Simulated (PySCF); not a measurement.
# C3H7BN2: runs on many settings

Aim: see how C3H7BN2 (`CC#CB(N)N`) answers to the choice of functional, basis, grid and SCF options.

The runs use PySCF 2.14.0, with density-fitted response routines of our own; the level of theory stands in each step. All values are computed, except where a source is named. Atoms count from 0, in the outputs and in this text.

### Step 1. The molecule as given

13 atoms, charge 0, multiplicity 1; geometry from: GFN2-xTB.

Bonds of the start (Å): C0–C1 1.45, C1–C2 1.20, C2–B3 1.53, B3–N4 1.41, B3–N5 1.41, C0–H6 1.09, C0–H7 1.09, C0–H8 1.09, N4–H9 1.00, N4–H10 1.00, N5–H11 1.00, N5–H12 1.00.

### Step 2. Nuclear shieldings: PBE0/pcSseg-1

Job settings and geometry (Å):

```
{"job": {"kind": "nmr", "xc": "PBE0", "basis": "pcSseg-1"}, "charge": 0, "multiplicity": 1}
C      2.854019     0.399691    -0.346126
C      1.419679     0.199369    -0.283041
C      0.227603     0.035246    -0.234450
B     -1.283154    -0.177374    -0.165737
N     -2.151236     0.920567    -0.306529
N     -1.792187    -1.472248     0.041131
H      3.203056     0.277312    -1.372055
H      3.364853    -0.326966     0.286560
H      3.110165     1.404005    -0.006892
H     -3.151956     0.843431    -0.270530
H     -1.826580     1.857910    -0.453857
H     -1.205725    -2.280142     0.136086
H     -2.772926    -1.680314     0.096463
```

Method: GIAO PBE0/pcSseg-1 NMR shielding, non-relativistic, gas phase.

Run with:

```console
> OMP_NUM_THREADS=1 python probes_run.py task.json out
```

The driver reads the jobs from task.json and runs them one after another.

The program printed:

```text
coarse grid: 10808 points
cycle   1  E = -252.4844410923  dE =  7.321e-01  |g| = 5.853e-01  |ddm| = 3.414e+00
cycle   2  E = -252.4445120745  dE =  3.993e-02  |g| = 7.234e-01  |ddm| = 1.085e+00
cycle   3  E = -252.5587809710  dE = -1.143e-01  |g| = 1.961e-01  |ddm| = 6.374e-01
cycle   4  E = -252.5683183909  dE = -9.537e-03  |g| = 4.091e-02  |ddm| = 1.697e-01
cycle   5  E = -252.5686441105  dE = -3.257e-04  |g| = 1.553e-02  |ddm| = 3.353e-02
cycle   6  E = -252.5687017895  dE = -5.768e-05  |g| = 1.577e-03  |ddm| = 1.410e-02
cycle   7  E = -252.5687023987  dE = -6.092e-07  |g| = 3.618e-04  |ddm| = 1.707e-03
final grid: 104424 points
cycle   8  E = -252.5970207236  dE = -2.462e-05  |g| = 8.601e-03  |ddm| = 3.186e-02
cycle   9  E = -252.5970151296  dE =  5.594e-06  |g| = 1.028e-02  |ddm| = 1.203e-02
cycle  10  E = -252.5970366308  dE = -2.150e-05  |g| = 8.289e-04  |ddm| = 5.934e-03
cycle  11  E = -252.5970368037  dE = -1.730e-07  |g| = 2.101e-04  |ddm| = 8.453e-04
cycle  12  E = -252.5970368067  dE = -2.948e-09  |g| = 1.777e-04  |ddm| = 2.509e-04
cycle  13  E = -252.5970368145  dE = -7.862e-09  |g| = 1.429e-05  |ddm| = 1.423e-04
cycle  14  E = -252.5970368146  dE = -5.434e-11  |g| = 4.932e-06  |ddm| = 1.667e-05
converged SCF energy = -252.5970368146

GIAO shielding tensors (ppm)
atom      isotropic    diamagn.    paramagn.     s11        s22        s33       span
  0 C      181.061     251.640     -70.579    173.223    173.684    196.275     23.052
  1 C       84.159     275.984    -191.825     -4.341     -0.163    256.983    261.324
  2 C       97.640     255.870    -158.230      4.351     12.828    275.740    271.389
  3 B       82.515     195.225    -112.710     51.833     81.488    114.226     62.393
  4 N      199.620     316.846    -117.226    145.252    205.881    247.727    102.475
  5 N      199.365     316.905    -117.540    144.870    205.589    247.637    102.767
  6 H       29.695      28.018       1.678     24.776     27.979     36.331     11.555
  7 H       29.712      28.857       0.855     24.679     28.081     36.376     11.698
  8 H       29.707      28.722       0.985     24.667     28.084     36.371     11.704
  9 H       29.690      30.581      -0.891     23.825     26.932     38.312     14.487
 10 H       29.309      32.135      -2.827     23.320     27.201     37.405     14.085
 11 H       29.305      32.254      -2.949     23.317     27.226     37.372     14.055
 12 H       29.698      30.647      -0.949     23.835     26.927     38.332     14.497
```

Run time: 8.3 s. Hardware: 1 thread of AMD EPYC 9R14, shared host; peak memory 0.64 GiB.

Shifts follow as δ = σ(reference) − σ, with reference shieldings (ppm) from runs at the same level and on the same kind of geometry: ¹H TMS 31.72, ¹³C TMS 186.9, ¹⁵N NH3 267.7, ¹¹B BF3·OEt2 100.1. The references are single molecules in the gas phase, so shifts against H2O, NH3, PH3, H3PO4 or CFCl3 are not on the usual liquid scales and can be off by tens of ppm. Atoms listed in one row are averaged.

```csv
atoms,environment,σ (ppm),δ (ppm),δ scaled to CDCl3
C1,alkyne carbon,84.2,102.8,98.4
C2,alkyne carbon,97.6,89.3,85.2
C0,propargylic methyl carbon,181.1,5.9,3.8
"H9, H10, H11, H12",hydrogen on a nitrogen bonded to B,29.50,2.22,–
"H6, H7, H8",hydrogen on a propargylic methyl carbon,29.70,2.01,2.00
B3,"boron bonded to C, 2 N",82.5,17.6,–
"N4, N5","nitrogen bonded to B, 2 H",199.5,68.2,–
```

The scaled column applies a straight-line fit of computed shieldings to shifts measured in CDCl3 (root-mean-square error 0.16 ppm for H, 1.9 ppm for C).

Charges from the same density, by scheme (e):

```csv
atoms,Mulliken,IAO,Hirshfeld,ESP fit
C0,-0.17,-0.44,-0.10,-0.58
C1,-0.26,-0.03,-0.05,0.36
C2,-0.20,-0.19,-0.15,-0.74
B3,0.42,0.26,0.16,1.07
"N4, N5",-0.48,-0.59,-0.26,-1.20
```

Mayer bond orders: C0–C1 1.18, C1–C2 2.59, C2–B3 0.97, B3–N4 1.25, B3–N5 1.25.

### Step 3. TDDFT and polarisability: PBE0/def2-SVPD

Same as in step 2 but for these lines:

```diff
@@ -1,2 +1,2 @@
-{"job": {"kind": "nmr", "xc": "PBE0", "basis": "pcSseg-1"}, "charge": 0, "multiplicity": 1}
+{"job": {"kind": "uv", "xc": "PBE0", "basis": "def2-SVPD", "nstates": 6, "ntriplets": 2}, "charge": 0, "multiplicity": 1}
 C      2.854019     0.399691    -0.346126
```

Method: TDDFT PBE0/def2-SVPD, vertical, gas phase, core orbitals frozen in the response.

The program printed:

```text
coarse grid: 10808 points
cycle   1  E = -252.3528222021  dE =  6.755e-01  |g| = 5.645e-01  |ddm| = 9.790e+00
cycle   2  E = -252.2991287961  dE =  5.369e-02  |g| = 7.366e-01  |ddm| = 2.087e+00
cycle   3  E = -252.4249805186  dE = -1.259e-01  |g| = 1.900e-01  |ddm| = 1.475e+00
cycle   4  E = -252.4341769717  dE = -9.196e-03  |g| = 4.096e-02  |ddm| = 3.932e-01
cycle   5  E = -252.4345086751  dE = -3.317e-04  |g| = 1.575e-02  |ddm| = 7.477e-02
cycle   6  E = -252.4345711836  dE = -6.251e-05  |g| = 1.615e-03  |ddm| = 3.593e-02
cycle   7  E = -252.4345719026  dE = -7.190e-07  |g| = 3.513e-04  |ddm| = 1.046e-02
final grid: 104424 points
cycle   8  E = -252.4623656484  dE = -2.244e-05  |g| = 8.150e-03  |ddm| = 1.420e-01
cycle   9  E = -252.4623592134  dE =  6.435e-06  |g| = 1.000e-02  |ddm| = 2.818e-02
cycle  10  E = -252.4623809235  dE = -2.171e-05  |g| = 7.855e-04  |ddm| = 1.395e-02
cycle  11  E = -252.4623810934  dE = -1.700e-07  |g| = 1.053e-04  |ddm| = 1.966e-03
cycle  12  E = -252.4623810942  dE = -7.396e-10  |g| = 9.258e-05  |ddm| = 3.295e-04
cycle  13  E = -252.4623810962  dE = -2.073e-09  |g| = 1.918e-05  |ddm| = 1.865e-04
cycle  14  E = -252.4623810963  dE = -1.020e-10  |g| = 3.051e-06  |ddm| = 4.044e-05
converged SCF energy = -252.4623810963

Static polarisability (au): isotropic 68.094, principal 47.744 61.340 95.198

Singlet excitations
state   eV       nm        f      main configurations
  1   5.8853    210.7   0.00016   H-2->L+1 0.97
  2   6.0228    205.9   0.00000   H->L 0.95
  3   6.3346    195.7   0.07688   H-1->L+1 0.69, H-2->L+3 0.25
  4   6.5166    190.3   0.00109   H-1->L 0.93
  5   6.5395    189.6   0.07161   H->L+1 0.90
  6   6.6764    185.7   0.06018   H-2->L 0.85, H->L+1 0.08

Triplet excitations (Tamm-Dancoff, eV): 4.9161 5.3896
```

It took 11 s on 1 thread of AMD EPYC 9R14, shared host; peak memory 0.73 GiB.

Frontier orbitals and where they lie:

```csv
orbital,eV,atoms
HOMO−3,-9.22,"N4 26 %, N5 26 %, B3 21 %"
HOMO−2,-7.29,"C2 40 %, C1 40 %, C0 8 %"
HOMO−1,-7.18,"C2 35 %, C1 34 %, C0 7 %"
HOMO,-6.91,"N5 39 %, N4 38 %, B3 9 %"
LUMO,0.38,"B3 48 %, H9 8 %, H12 8 %"
LUMO+1,0.54,"C1 23 %, C2 22 %, B3 21 %"
LUMO+2,1.06,"C0 35 %, C1 12 %, H8 11 %"
```

With each of the 6 states as a Gaussian band of 0.4 eV half-width at 1/e, the curve within the window shown has maxima at 191 nm (ε 7,500) L/(mol cm). Beyond the last state computed it falls off for lack of states. The curve at chosen wavelengths:

```tsv
nm	ε (L/mol/cm)
178	2517
180	3527
182	4613
185	6137
187	6916
189	7399
191	7546
194	7153
196	6557
198	5784
200	4920
203	3618
205	2830
207	2145
209	1579
212	946
214	651
216	436
218	286
221	146
223	91
225	56
227	33
230	15
232	9
234	5
```

Further results of this job:

```csv
property,computed
dipole moment (D),0.37
polarisability (Å³),10.09
HOMO–LUMO gap (eV),7.29
−ε(HOMO) (eV),6.91
```

### Step 4. Nuclear shieldings: HF/IGLO-II

Same as in step 3 but for these lines:

```diff
@@ -1,2 +1,2 @@
-{"job": {"kind": "uv", "xc": "PBE0", "basis": "def2-SVPD", "nstates": 6, "ntriplets": 2}, "charge": 0, "multiplicity": 1}
+{"job": {"kind": "nmr", "xc": "HF", "basis": "IGLO-II", "pop": false, "scf": {"damp": 0.1}, "grid": 3}, "charge": 0, "multiplicity": 1}
 C      2.854019     0.399691    -0.346126
```

Method: GIAO HF/IGLO-II NMR shielding, non-relativistic, gas phase.

The program printed:

```text
damping 0.10 in the first 6 cycles
final grid: 152864 points
cycle   1  E = -251.3087286825  dE =  1.226e+00  |g| = 4.767e-01  |ddm| = 2.756e+00
cycle   2  E = -251.3736891929  dE = -6.496e-02  |g| = 1.940e-01  |ddm| = 5.073e-01
cycle   3  E = -251.3824683353  dE = -8.779e-03  |g| = 1.037e-01  |ddm| = 2.224e-01
cycle   4  E = -251.3843771421  dE = -1.909e-03  |g| = 6.726e-02  |ddm| = 9.834e-02
cycle   5  E = -251.3850063184  dE = -6.292e-04  |g| = 4.426e-02  |ddm| = 6.937e-02
cycle   6  E = -251.3851336017  dE = -1.273e-04  |g| = 3.882e-02  |ddm| = 4.606e-02
cycle   7  E = -251.3852194885  dE = -8.589e-05  |g| = 3.358e-02  |ddm| = 4.193e-02
cycle   8  E = -251.3854840959  dE = -2.646e-04  |g| = 6.331e-04  |ddm| = 1.905e-02
cycle   9  E = -251.3854844094  dE = -3.135e-07  |g| = 3.084e-04  |ddm| = 1.154e-03
cycle  10  E = -251.3854844863  dE = -7.696e-08  |g| = 1.406e-04  |ddm| = 4.379e-04
cycle  11  E = -251.3854845267  dE = -4.039e-08  |g| = 4.008e-05  |ddm| = 4.471e-04
cycle  12  E = -251.3854845293  dE = -2.587e-09  |g| = 1.300e-05  |ddm| = 1.165e-04
cycle  13  E = -251.3854845294  dE = -1.523e-10  |g| = 2.834e-06  |ddm| = 3.135e-05
converged SCF energy = -251.3854845294

GIAO shielding tensors (ppm)
atom      isotropic    diamagn.    paramagn.     s11        s22        s33       span
  0 C      191.426     240.638     -49.212    185.743    186.210    202.325     16.582
  1 C       91.898     271.174    -179.276      1.040     11.437    263.216    262.176
  2 C      110.118     265.412    -155.294     16.871     31.266    282.218    265.348
  3 B       94.052     191.759     -97.707     67.699     93.092    121.365     53.665
  4 N      215.908     316.293    -100.385    167.684    221.241    258.800     91.116
  5 N      215.693     316.343    -100.650    167.378    220.970    258.729     91.351
  6 H       30.614      29.049       1.566     25.556     28.793     37.494     11.938
  7 H       30.624      29.468       1.155     25.423     28.899     37.550     12.127
  8 H       30.619      29.402       1.216     25.408     28.902     37.546     12.138
  9 H       30.758      30.983      -0.226     24.235     28.177     39.861     15.626
 10 H       30.378      31.793      -1.416     23.944     28.309     38.880     14.936
 11 H       30.377      31.915      -1.538     23.942     28.338     38.851     14.908
 12 H       30.771      31.058      -0.287     24.250     28.178     39.884     15.635
```

Wall time 4.3 s (1 thread of AMD EPYC 9R14, shared host); peak memory 0.82 GiB.

This run: σ C1 91.9, C2 110.1, C0 191.4, B3 94.1, H9 30.57, H6 30.62 ppm (means over like atoms).

(Part 1 of 2 ends here.)
